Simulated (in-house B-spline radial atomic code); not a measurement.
# Lv⁴⁺: ionisation energy by several methods

How far do functionals differ on the ionisation energy of Lv⁴⁺? Each run solves Lv⁴⁺ and then the next ion ([Rn] 5f14 6d10 7s1).

Program: in-house B-spline radial atomic code version 1. Level of theory: scalar-relativistic (X2C), several functionals, spin-polarised; spherical all-electron atom at the radial basis limit. These are calculated values, not measurements, unless marked.

### Step 1. What is computed

```
element       : livermorium (Z = 116)
charge        : +4
electrons     : 112
configuration : [Rn] 5f14 6d10 7s2
nucleus       : Fermi, rms radius 6.123 fm
```

The outer shells:

[Rn] 5f14 6d10 7s2
```
[Rn] core
5f [↑↓][↑↓][↑↓][↑↓][↑↓][↑↓][↑↓]
6d [↑↓][↑↓][↑↓][↑↓][↑↓]
7s [↑↓]
```

Where spins are not typed, each open shell is filled with up spins first.

The configuration is taken from the isoelectronic series, and need not be the lowest at this charge.

### Step 2. r2SCAN, a meta-GGA

Input settings:

```ini
Z = 116
electrons = 112.0
configuration = [Rn] 5f14 6d10 7s2
hamiltonian = x2c
method = r2scan
spin_polarised = True
nucleus = fermi
rms_radius = 6.122588435307758
mass_number = 293
atomic_mass = 293.204583
speed_of_light = 137.035999084
```

The program writes no log. Results of the run, from its result record (rounded, main fields):

```text
{
  "status": "converged",
  "scf [iteration, energy, orbital gradient]": [
    [1, -51790.2993295, 0.303],
    [2, -51790.3279631, 0.00296],
    [3, -51790.3280978, 0.00129],
    [4, -51790.3280988, 0.000609],
    [5, -51790.3280991, 2.01e-05],
    [6, -51790.3280991, 4.58e-06],
    [7, -51790.3280991, 1.15e-06]
  ],
  "energy [hartree]": {"total": -51790.3280991, "kinetic": 77135.5178189, "nuclear": -146317.150556, "coulomb": 18162.6445791, "xc": -771.339940631},
  "orbitals [hartree, bohr; up spins, the down spins are equal]": [
    ["name", "occ", "eps", "<r>", "<r^2>", "<1/r>", "r_max"],
    ["1s up", 1.0, -7743.6445, 0.0080623, 0.00010082, 262.69, 0.0035939],
    ["2s up", 1.0, -1606.7116, 0.037095, 0.0017115, 66.73, 0.031568],
    ["2p up", 3.0, -1198.2257, 0.038317, 0.0018318, 34.776, 0.02895],
    ["3s up", 1.0, -436.63399, 0.099874, 0.011612, 21.904, 0.093198],
    ["3p up", 3.0, -327.79756, 0.1097, 0.014122, 13.678, 0.10166],
    ["3d up", 5.0, -257.39449, 0.10354, 0.01253, 11.576, 0.085518],
    ["4s up", 1.0, -128.69309, 0.21472, 0.052317, 8.8877, 0.2074],
    ["4p up", 3.0, -93.30534, 0.24164, 0.066562, 6.1791, 0.2327],
    ["4d up", 5.0, -66.931575, 0.25286, 0.073584, 5.2945, 0.23826],
    ["5s up", 1.0, -35.896014, 0.4238, 0.20111, 3.9628, 0.41256],
    ["5p up", 3.0, -24.014966, 0.48913, 0.26862, 2.9274, 0.47213],
    ["4f up", 7.0, -44.69473, 0.23966, 0.06609, 4.875, 0.20024],
    ["5d up", 5.0, -14.372733, 0.55383, 0.34721, 2.4444, 0.52237],
    ["6s up", 1.0, -8.41752, 0.84728, 0.79978, 1.76, 0.80514],
    ["6p up", 3.0, -5.0035766, 1.043, 1.2148, 1.2876, 0.96743],
    ["5f up", 7.0, -6.0442708, 0.64116, 0.47513, 2.0198, 0.56676],
    ["6d up", 5.0, -2.3513359, 1.3787, 2.1463, 0.93877, 1.2135],
    ["7s up", 1.0, -2.0960558, 1.8496, 3.7968, 0.72616, 1.7105]
  ],
  "sum_r [bohr^k]": {"-1": 1385.481, "1": 53.7121, "2": 52.49602},
  "radius_at_0.001 [bohr]": 3.32,
  "radius_enclosing [bohr]": {"0.5": 0.2992, "0.9": 1.152, "0.99": 2.176},
  "slater [hartree]": {
    "F0(6d up,6d up)": 0.65288,
    "F2(6d up,6d up)": 0.35332,
    "F4(6d up,6d up)": 0.2404,
    "F0(6d up,6d down)": 0.65288,
    "F2(6d up,6d down)": 0.35332,
    "F4(6d up,6d down)": 0.2404,
    "F0(6d up,7s up)": 0.54263,
    "G2(6d up,7s up)": 0.18003,
    "F0(6d up,7s down)": 0.54263,
    "F0(6d down,6d down)": 0.65288,
    "F2(6d down,6d down)": 0.35332,
    "F4(6d down,6d down)": 0.2404,
    "F0(6d down,7s up)": 0.54263,
    "F0(6d down,7s down)": 0.54263,
    "G2(6d down,7s down)": 0.18003,
    "F0(7s up,7s up)": 0.4859,
    "F0(7s up,7s down)": 0.4859,
    "F0(7s down,7s down)": 0.4859
  },
  "ionisation_energy [hartree]": 2.29027622
}
```

It took 0.58 s on 1 thread, shared host.

The run also solves the next ion with the same method; the record keeps the difference, ionisation_energy. radius_at_0.001 is where the density falls to 0.001 electrons per bohr³. Meta-GGA runs start from a PBE run whose iterations are not counted.

Radial density 4πr²n(r) and radial functions P(r) = rR(r):

| r (bohr) | 4πr²n | 6d down | 7s down |
| --- | --- | --- | --- |
| 0.00130 | 169.7 | 0.0001 | 0.1237 |
| 0.00203 | 205.2 | 0.0003 | 0.1302 |
| 0.00318 | 223.9 | 0.0010 | 0.1238 |
| 0.00497 | 211.4 | 0.0028 | 0.0952 |
| 0.00778 | 173.0 | 0.0082 | 0.0353 |
| 0.0122 | 156.2 | 0.0233 | -0.0529 |
| 0.0191 | 208.7 | 0.0605 | -0.1307 |
| 0.0299 | 247.5 | 0.1368 | -0.1132 |
| 0.0468 | 194.0 | 0.2413 | 0.0543 |
| 0.0732 | 233.4 | 0.2569 | 0.1877 |
| 0.115 | 200.5 | -0.0140 | -0.0433 |
| 0.179 | 186.4 | -0.3550 | -0.2397 |
| 0.281 | 125.0 | -0.0275 | 0.2232 |
| 0.440 | 84.05 | 0.5272 | 0.1268 |
| 0.688 | 51.01 | -0.1066 | -0.4965 |
| 1.08 | 23.91 | -0.9590 | 0.2158 |
| 1.69 | 8.496 | -0.7507 | 0.8992 |
| 2.64 | 0.9385 | -0.2175 | 0.4765 |
| 4.13 | 0.01132 | -0.0182 | 0.0633 |
| 6.47 | 4.181e-06 | -0.0002 | 0.0013 |

On the record's full grid the radial density has clear maxima near r = 0.0032, 0.030, 0.092, 0.18 bohr.

### Step 3. exchange-only LDA

Changes to the settings of step 2:

```diff
@@ -4,3 +4,3 @@
 hamiltonian = x2c
-method = r2scan
+method = lda,
 spin_polarised = True
```

Main fields:

```text
{
  "status": "converged",
  "iterations": 10,
  "energy [hartree]": {"total": -51750.1369327, "kinetic": 77039.8928216, "nuclear": -146216.363751, "coulomb": 18157.0376863, "xc": -730.703689351},
  "orbitals [hartree, bohr; up spins, the down spins are equal]": [
    ["name", "occ", "eps", "<r>"],
    ["1s up", 1.0, -7729.745, 0.0080711],
    ["2s up", 1.0, -1602.0479, 0.037134],
    ["2p up", 3.0, -1195.8065, 0.038322],
    ["3s up", 1.0, -434.47822, 0.099987],
    ["3p up", 3.0, -326.4597, 0.10976],
    ["3d up", 5.0, -256.5302, 0.10351],
    ["4s up", 1.0, -127.58152, 0.21489],
    ["4p up", 3.0, -92.501142, 0.24206],
    ["4d up", 5.0, -66.430685, 0.25315],
    ["5s up", 1.0, -35.519211, 0.42225],
    ["5p up", 3.0, -23.613638, 0.48854],
    ["4f up", 7.0, -44.408025, 0.23968],
    ["5d up", 5.0, -14.091024, 0.55402],
    ["6s up", 1.0, -8.2823029, 0.84393],
    ["6p up", 3.0, -4.8778443, 1.0392],
    ["5f up", 7.0, -5.9129605, 0.64155],
    ["6d up", 5.0, -2.2712432, 1.3849],
    ["7s up", 1.0, -2.0403571, 1.8671]
  ],
  "sum_r [bohr^k]": {"-1": 1384.354, "1": 53.7872, "2": 52.79263},
  "ionisation_energy [hartree]": 2.24738232
}
```

Run time: 0.37 s. Hardware: 1 thread, shared host.

### Step 4. AM05, a GGA

Changes to the settings of step 3:

```diff
@@ -4,3 +4,3 @@
 hamiltonian = x2c
-method = lda,
+method = am05
 spin_polarised = True
```

Main fields:

```text
{
  "status": "converged",
  "iterations": 10,
  "energy [hartree]": {"total": -51766.6221866, "kinetic": 77068.7007566, "nuclear": -146249.928216, "coulomb": 18161.9418406, "xc": -747.336568168},
  "orbitals [hartree, bohr; up spins, the down spins are equal]": [
    ["name", "occ", "eps", "<r>"],
    ["1s up", 1.0, -7730.5295, 0.0080692],
    ["2s up", 1.0, -1602.3864, 0.037127],
    ["2p up", 3.0, -1195.8278, 0.038324],
    ["3s up", 1.0, -434.63349, 0.099974],
    ["3p up", 3.0, -326.52925, 0.10976],
    ["3d up", 5.0, -256.60761, 0.10351],
    ["4s up", 1.0, -127.68446, 0.21486],
    ["4p up", 3.0, -92.576437, 0.24204],
    ["4d up", 5.0, -66.504635, 0.25312],
    ["5s up", 1.0, -35.590715, 0.42226],
    ["5p up", 3.0, -23.683322, 0.48854],
    ["4f up", 7.0, -44.48264, 0.23965],
    ["5d up", 5.0, -14.160722, 0.55392],
    ["6s up", 1.0, -8.3429996, 0.84385],
    ["6p up", 3.0, -4.9375313, 1.039],
    ["5f up", 7.0, -5.9795289, 0.6413],
    ["6d up", 5.0, -2.3282501, 1.3799],
    ["7s up", 1.0, -2.0855922, 1.8547]
  ],
  "sum_r [bohr^k]": {"-1": 1384.748, "1": 53.70552, "2": 52.49781},
  "ionisation_energy [hartree]": 2.29278619
}
```

Run time: 0.4 s. Hardware: 1 thread, shared host.

### Step 5. fractional-occupation HF

Changes to the settings of step 4:

```diff
@@ -4,3 +4,3 @@
 hamiltonian = x2c
-method = am05
+method = hf,
 spin_polarised = True
```

Main fields:

```text
{
  "status": "converged",
  "iterations": 10,
  "energy [hartree]": {"total": -51774.3260785, "kinetic": 77064.2090438, "nuclear": -146247.128857, "coulomb": 18163.900772, "exact_exchange": -755.307037665},
  "orbitals [hartree, bohr; up spins, the down spins are equal]": [
    ["name", "occ", "eps", "<r>"],
    ["1s up", 1.0, -7788.8433, 0.0080552],
    ["2s up", 1.0, -1622.7277, 0.037079],
    ["2p up", 3.0, -1210.8049, 0.038313],
    ["3s up", 1.0, -444.4221, 0.099849],
    ["3p up", 3.0, -334.2113, 0.10966],
    ["3d up", 5.0, -262.67554, 0.10357],
    ["4s up", 1.0, -132.78684, 0.21477],
    ["4p up", 3.0, -96.743715, 0.24131],
    ["4d up", 5.0, -69.63858, 0.25234],
    ["5s up", 1.0, -37.851169, 0.42491],
    ["5p up", 3.0, -25.658439, 0.48942],
    ["4f up", 7.0, -46.669205, 0.23901],
    ["5d up", 5.0, -15.580173, 0.55382],
    ["6s up", 1.0, -9.207254, 0.8538],
    ["6p up", 3.0, -5.5803003, 1.0479],
    ["5f up", 7.0, -6.6571356, 0.64127],
    ["6d up", 5.0, -2.6075133, 1.3714],
    ["7s up", 1.0, -2.2385078, 1.8673]
  ],
  "sum_r [bohr^k]": {"-1": 1384.635, "1": 53.70587, "2": 52.51453},
  "ionisation_energy [hartree]": 2.21999396
}
```

It took 0.6 s on 1 thread, shared host.

### Step 6. SCAN, a meta-GGA

Changes to the settings of step 5:

```diff
@@ -4,3 +4,3 @@
 hamiltonian = x2c
-method = hf,
+method = scan,scan
 spin_polarised = True
```

Main fields:

```text
{
  "status": "converged",
  "iterations": 8,
  "energy [hartree]": {"total": -51791.9646499, "kinetic": 77136.7977749, "nuclear": -146319.345216, "coulomb": 18163.5846837, "xc": -773.001892936},
  "orbitals [hartree, bohr; up spins, the down spins are equal]": [
    ["name", "occ", "eps", "<r>"],
    ["1s up", 1.0, -7743.714, 0.0080623],
    ["2s up", 1.0, -1606.745, 0.037089],
    ["2p up", 3.0, -1198.2205, 0.038312],
    ["3s up", 1.0, -436.56504, 0.099865],
    ["3p up", 3.0, -327.72341, 0.10969],
    ["3d up", 5.0, -257.31452, 0.10353],
    ["4s up", 1.0, -128.6643, 0.21475],
    ["4p up", 3.0, -93.290451, 0.24167],
    ["4d up", 5.0, -66.912822, 0.25293],
    ["5s up", 1.0, -35.861162, 0.42322],
    ["5p up", 3.0, -23.951822, 0.48817],
    ["4f up", 7.0, -44.680019, 0.23971],
    ["5d up", 5.0, -14.300618, 0.55273],
    ["6s up", 1.0, -8.3089326, 0.84863],
    ["6p up", 3.0, -4.9537945, 1.0447],
    ["5f up", 7.0, -6.0029561, 0.64071],
    ["6d up", 5.0, -2.347738, 1.3783],
    ["7s up", 1.0, -2.084464, 1.8613]
  ],
  "sum_r [bohr^k]": {"-1": 1385.497, "1": 53.72176, "2": 52.55701},
  "ionisation_energy [hartree]": 2.28589726
}
```

Run time: 0.61 s. Hardware: 1 thread, shared host.

### Step 7. LDA (PW92)

Changes to the settings of step 6:

```diff
@@ -4,3 +4,3 @@
 hamiltonian = x2c
-method = scan,scan
+method = lda,pw
 spin_polarised = True
```

Main fields:

```text
{
  "status": "converged",
  "iterations": 10,
  "energy [hartree]": {"total": -51762.8114948, "kinetic": 77043.5526896, "nuclear": -146224.248336, "coulomb": 18161.3509214, "xc": -743.466770123},
  "orbitals [hartree, bohr; up spins, the down spins are equal]": [
    ["name", "occ", "eps", "<r>"],
    ["1s up", 1.0, -7729.8857, 0.0080711],
    ["2s up", 1.0, -1602.161, 0.037133],
    ["2p up", 3.0, -1195.9174, 0.038322],
    ["3s up", 1.0, -434.5762, 0.099986],
    ["3p up", 3.0, -326.55615, 0.10976],
    ["3d up", 5.0, -256.62648, 0.10351],
    ["4s up", 1.0, -127.67018, 0.21488],
    ["4p up", 3.0, -92.588106, 0.24205],
    ["4d up", 5.0, -66.516776, 0.25313],
    ["5s up", 1.0, -35.598671, 0.42223],
    ["5p up", 3.0, -23.691907, 0.48849],
    ["4f up", 7.0, -44.494276, 0.23966],
    ["5d up", 5.0, -14.167953, 0.55393],
    ["6s up", 1.0, -8.3536466, 0.84369],
    ["6p up", 3.0, -4.946569, 1.0386],
    ["5f up", 7.0, -5.9880449, 0.64129],
    ["6d up", 5.0, -2.3353583, 1.3814],
    ["7s up", 1.0, -2.0970023, 1.8591]
  ],
  "sum_r [bohr^k]": {"-1": 1384.423, "1": 53.72652, "2": 52.58289},
  "ionisation_energy [hartree]": 2.30690435
}
```

Run time: 0.37 s. Hardware: 1 thread, shared host.

### Step 8. Results

| method | rung | total energy (hartree) | ΔSCF (eV) | −ε highest (eV) |
| --- | --- | --- | --- | --- |
| exchange-only LDA | LDA | -51750.1369 | 61.154 | 55.521 (7s up) |
| LDA (PW92) | LDA | -51762.8115 | 62.774 | 57.062 (7s up) |
| AM05 | GGA | -51766.6222 | 62.390 | 56.752 (7s up) |
| r2SCAN | meta-GGA | -51790.3281 | 62.322 | 57.037 (7s up) |
| SCAN | meta-GGA | -51791.9646 | 62.202 | 56.721 (7s up) |
| fractional-occupation HF | Hartree-Fock | -51774.3261 | 60.409 | 60.913 (7s up) |

**Reading.** For the ionisation energy the methods span 2.365 eV, from fractional-occupation HF (60.409 eV) to LDA (PW92) (62.774 eV), which is 3.8 % of the mean. No tabulated value is at hand. Relativistic terms that a run leaves out are large in so heavy an atom. For the semilocal functionals minus the highest level recovers only 91 to 92 % of their own ΔSCF value, a mark of self-interaction.

What each method cost (CPU seconds, one thread, shared host; runs marked * also made radial tables):

| method | CPU time |
| --- | --- |
| exchange-only LDA | 0.37 s |
| LDA (PW92) | 0.37 s |
| AM05 | 0.4 s |
| r2SCAN* | 0.58 s |
| fractional-occupation HF | 0.6 s |
| SCAN | 0.61 s |
